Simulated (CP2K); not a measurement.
**PBE0/def2-TZVPP run of GeF2 (SMILES [F][Ge][F])**

Aim: the energy change on altering one bond length of GeF2 at PBE0/def2-TZVPP, from 2 runs. 

The calculation is run with CP2K 2026.2.

## (1) The system as given

The species is GeF2 (3 atoms), meant as a singlet with charge 0. SMILES: `[F][Ge][F]`. The coordinates come from a PBE0-D4/def2-TZVP relaxation.

Bond lengths: F1–Ge2 1.745 Å, Ge2–F3 1.745 Å. Angles: F1–Ge2–F3 97.2°.

## (2) The energy at PBE0/def2-TZVPP

File molecule.inp:

```
&GLOBAL
   PROJECT molecule
   RUN_TYPE ENERGY
   PRINT_LEVEL MEDIUM
&END

&FORCE_EVAL
   METHOD Quickstep
   &DFT
      BASIS_SET_FILE_NAME ./def2_tzvpp.basis
      POTENTIAL_FILE_NAME POTENTIAL
      &QS
         METHOD GAPW
         EPS_DEFAULT 1.0E-10
      &END
      &MGRID
         CUTOFF 280
         REL_CUTOFF 50
         NGRIDS 4
      &END
      &POISSON
         PERIODIC NONE
         POISSON_SOLVER MULTIPOLE
      &END
      # self-consistent field
      &SCF
         SCF_GUESS ATOMIC
         EPS_SCF 1.0E-07
         MAX_SCF 80
         ADDED_MOS 10
         &DIAGONALIZATION
            ALGORITHM STANDARD
         &END
         &MIXING
            METHOD DIRECT_P_MIXING
            ALPHA 0.4
         &END
      &END
      # exchange and correlation
      &XC
         &XC_FUNCTIONAL
            &HYB_GGA_XC_PBEH
            &END
         &END
         # exact exchange
         &HF
            FRACTION 0.25
            &SCREENING
               EPS_SCHWARZ 1.0E-10
            &END
            &MEMORY
               MAX_MEMORY 1050
            &END
         &END
      &END
      # extra output
      &PRINT
         &MOMENTS
            PERIODIC F
            REFERENCE COM
            MAX_MOMENT 1
         &END
         &MO ON
            ENERGIES T
            OCCUPATION_NUMBERS T
            NDIGITS 6
            &EACH
               QS_SCF 0
            &END
            ADD_LAST NUMERIC
         &END
         &LOWDIN ON
         &END
         &HIRSHFELD OFF
         &END
      &END
   &END
   # structure
   &SUBSYS
      &CELL
         ABC 8.3 9.4 7.8
         PERIODIC NONE
      &END
      &COORD
         F     -0.675900    -1.101800    -0.497500
         Ge     0.637500    -0.295200     0.320200
         F      0.027600     1.332100     0.164100
      &END
      &TOPOLOGY
         &CENTER_COORDINATES
         &END
      &END
      &KIND F
         BASIS_SET def2-TZVPP
         POTENTIAL ALL
         LEBEDEV_GRID 194
         RADIAL_GRID 100
      &END
      &KIND Ge
         BASIS_SET def2-TZVPP
         POTENTIAL ALL
         LEBEDEV_GRID 194
         RADIAL_GRID 100
      &END
   &END
&END
```

Run with:

```console
$ OMP_NUM_THREADS=1 cp2k.psmp -i molecule.inp > molecule.out 2>&1
```

The program printed:

```text
CP2K| version string:                                       CP2K version 2026.2
[...]
 GLOBAL| Method name                                                        CP2K
[...]
 GLOBAL| Run type                                                         ENERGY
[...]
 DFT| Spin restricted Kohn-Sham (RKS) calculation                            RKS
 DFT| Multiplicity                                                             1
[...]
 DFT| Charge                                                                   0
[...]
 FUNCTIONAL| HYB_GGA_XC_PBEH:
[...]
 QS| Method:                                                                GAPW
[...]
 QS| Density cutoff [a.u.]:                                                140.0
[...]
 QS| Relative density cutoff [a.u.]:                                        25.0
[...]
                             - Atoms:                                          3
[...]
                             - Spherical basis functions:                    110
[...]
 Number of electrons:                                                         50
[...]
     1 P_Mix/Diag. 0.40E+00   10.0     0.28245431     -2276.3977086783 -2.28E+03
[...]
    14 DIIS/Diag.  0.58E-06    1.3     0.00000007     -2276.4097125035 -1.82E-12
  *** SCF run converged in    14 steps ***
[...]
  Overlap energy of the core charge distribution:               0.00000264355812
  Self energy of the core charge distribution:               -744.06208821487644
  Core Hamiltonian energy:                                  -1713.54727567623536
  Hartree energy:                                              78.39272868354023
  Exchange-correlation energy:                                -14.40552950471995
  Hartree-Fock Exchange energy:                               -24.39210109284081
[...]
                     Mulliken Population Analysis
 #  Atom  Element  Kind  Atomic population                           Net charge
       1     F        1          9.362164                             -0.362164
       2     Ge       2         31.275367                              0.724633
       3     F        1          9.362469                             -0.362469
 # Total charge                             50.000000                 -0.000000
[...]
  Dipole moment [Debye]
    X=  0.2045642E+01 Y= -0.8912639E+00 Z=  0.1035206E+01  Total=      2.4598077
 ENERGY| Total FORCE_EVAL ( QS ) energy [hartree]          -2276.409712503452738
[...]
```

It took 30 s on 1 thread of AMD EPYC 7R13 (Zen 3), shared host; peak memory 0.62 GiB.

## (3) The distorted shape at the same level

File molecule.inp:

```
&GLOBAL
  PROJECT_NAME molecule
  RUN_TYPE ENERGY
  PRINT_LEVEL MEDIUM
&END GLOBAL

&FORCE_EVAL
  METHOD Quickstep
  &DFT
    BASIS_SET_FILE_NAME ./def2_tzvpp.basis
    POTENTIAL_FILE_NAME POTENTIAL
    &QS
      METHOD GAPW
      EPS_DEFAULT 1.0E-10
    &END QS
    &MGRID
      CUTOFF 280
      REL_CUTOFF 50
      NGRIDS 4
    &END MGRID
    &POISSON
      PERIODIC NONE
      POISSON_SOLVER MULTIPOLE
    &END POISSON
    &SCF
      SCF_GUESS ATOMIC
      EPS_SCF 1.0E-07
      MAX_SCF 80
      ADDED_MOS 10
      &DIAGONALIZATION
        ALGORITHM STANDARD
      &END DIAGONALIZATION
      &MIXING
        METHOD DIRECT_P_MIXING
        ALPHA 0.4
      &END MIXING
    &END SCF
    &XC
      &XC_FUNCTIONAL
        &HYB_GGA_XC_PBEH
        &END HYB_GGA_XC_PBEH
      &END XC_FUNCTIONAL
      &HF
        FRACTION 0.25
        &SCREENING
          EPS_SCHWARZ 1.0E-10
        &END SCREENING
        &MEMORY
          MAX_MEMORY 1050
        &END MEMORY
      &END HF
    &END XC
    &PRINT
      &MOMENTS
        PERIODIC F
        REFERENCE COM
        MAX_MOMENT 1
      &END MOMENTS
      &MO ON
        ENERGIES T
        OCCUPATION_NUMBERS T
        NDIGITS 6
        &EACH
          QS_SCF 0
        &END EACH
        ADD_LAST NUMERIC
      &END MO
      &LOWDIN ON
      &END LOWDIN
      &HIRSHFELD OFF
      &END HIRSHFELD
    &END PRINT
  &END DFT
  &SUBSYS
    &CELL
      ABC 8.5 9.6 7.9
      PERIODIC NONE
    &END CELL
    &COORD
      SCALED T
      F    0.41115224   0.36693271   0.44048373
      Ge   0.58884776   0.46355688   0.55951627
      F    0.51709482   0.63306729   0.53975677
    &END COORD
    &KIND F
      BASIS_SET def2-TZVPP
      POTENTIAL ALL
      LEBEDEV_GRID 194
      RADIAL_GRID 100
    &END KIND
    &KIND Ge
      BASIS_SET def2-TZVPP
      POTENTIAL ALL
      LEBEDEV_GRID 194
      RADIAL_GRID 100
    &END KIND
  &END SUBSYS
&END FORCE_EVAL
```

Run with:

```console
$ OMP_NUM_THREADS=1 cp2k.psmp molecule.inp > molecule.out
```

The program printed:

```text
CP2K| version string:                                       CP2K version 2026.2
[...]
 GLOBAL| Method name                                                        CP2K
[...]
 GLOBAL| Run type                                                         ENERGY
[...]
 DFT| Spin restricted Kohn-Sham (RKS) calculation                            RKS
 DFT| Multiplicity                                                             1
[...]
 DFT| Charge                                                                   0
[...]
 FUNCTIONAL| HYB_GGA_XC_PBEH:
[...]
 QS| Method:                                                                GAPW
[...]
 QS| Density cutoff [a.u.]:                                                140.0
[...]
 QS| Relative density cutoff [a.u.]:                                        25.0
[...]
                             - Atoms:                                          3
[...]
                             - Spherical basis functions:                    110
[...]
 Number of electrons:                                                         50
[...]
     1 P_Mix/Diag. 0.40E+00    9.9     0.25032117     -2276.2333235984 -2.28E+03
[...]
    16 DIIS/Diag.  0.17E-06    1.3     0.00000003     -2276.3878096719  2.27E-12
  *** SCF run converged in    16 steps ***
[...]
  Overlap energy of the core charge distribution:               0.00000132681200
  Self energy of the core charge distribution:               -744.06208821487644
  Core Hamiltonian energy:                                  -1713.70753724170027
  Hartree energy:                                              78.57072722724834
  Exchange-correlation energy:                                -14.37338698800754
  Hartree-Fock Exchange energy:                               -24.37166397058004
[...]
                     Mulliken Population Analysis
 #  Atom  Element  Kind  Atomic population                           Net charge
       1     F        1          9.495870                             -0.495870
       2     Ge       2         31.158211                              0.841789
       3     F        1          9.345918                             -0.345918
 # Total charge                             50.000000                 -0.000000
[...]
  Dipole moment [Debye]
    X=  0.3239023E+01 Y= -0.1084520E+00 Z=  0.1789623E+01  Total=      3.7021318
 ENERGY| Total FORCE_EVAL ( QS ) energy [hartree]          -2276.387809671903597
[...]
```

Run time: 31 s. Hardware: 1 thread of AMD EPYC 7R13 (Zen 3), shared host; peak memory 0.62 GiB.

## (4) Outcome

Level: PBE0/def2-TZVPP.

| quantity | value |
| --- | --- |
| first shape: total energy | -2276.40971 Eh |
| first shape: dipole moment | 2.46 D |
| first shape: HOMO energy | -8.88 eV |
| first shape: LUMO energy | -2.51 eV |
| first shape: HOMO–LUMO gap | 6.36 eV |
| distorted shape: total energy | -2276.38781 Eh |
| distorted shape: dipole moment | 3.70 D |
| distorted shape: HOMO energy | -9.20 eV |
| distorted shape: LUMO energy | -3.05 eV |
| distorted shape: HOMO–LUMO gap | 6.15 eV |
| energy change with the F1–Ge2 bond stretched from 1.745 to 2.007 Å | 0.596 eV |

In words: With the F1–Ge2 bond stretched from 1.745 to 2.007 Å the energy rises by 0.60 eV (57.5 kJ/mol).
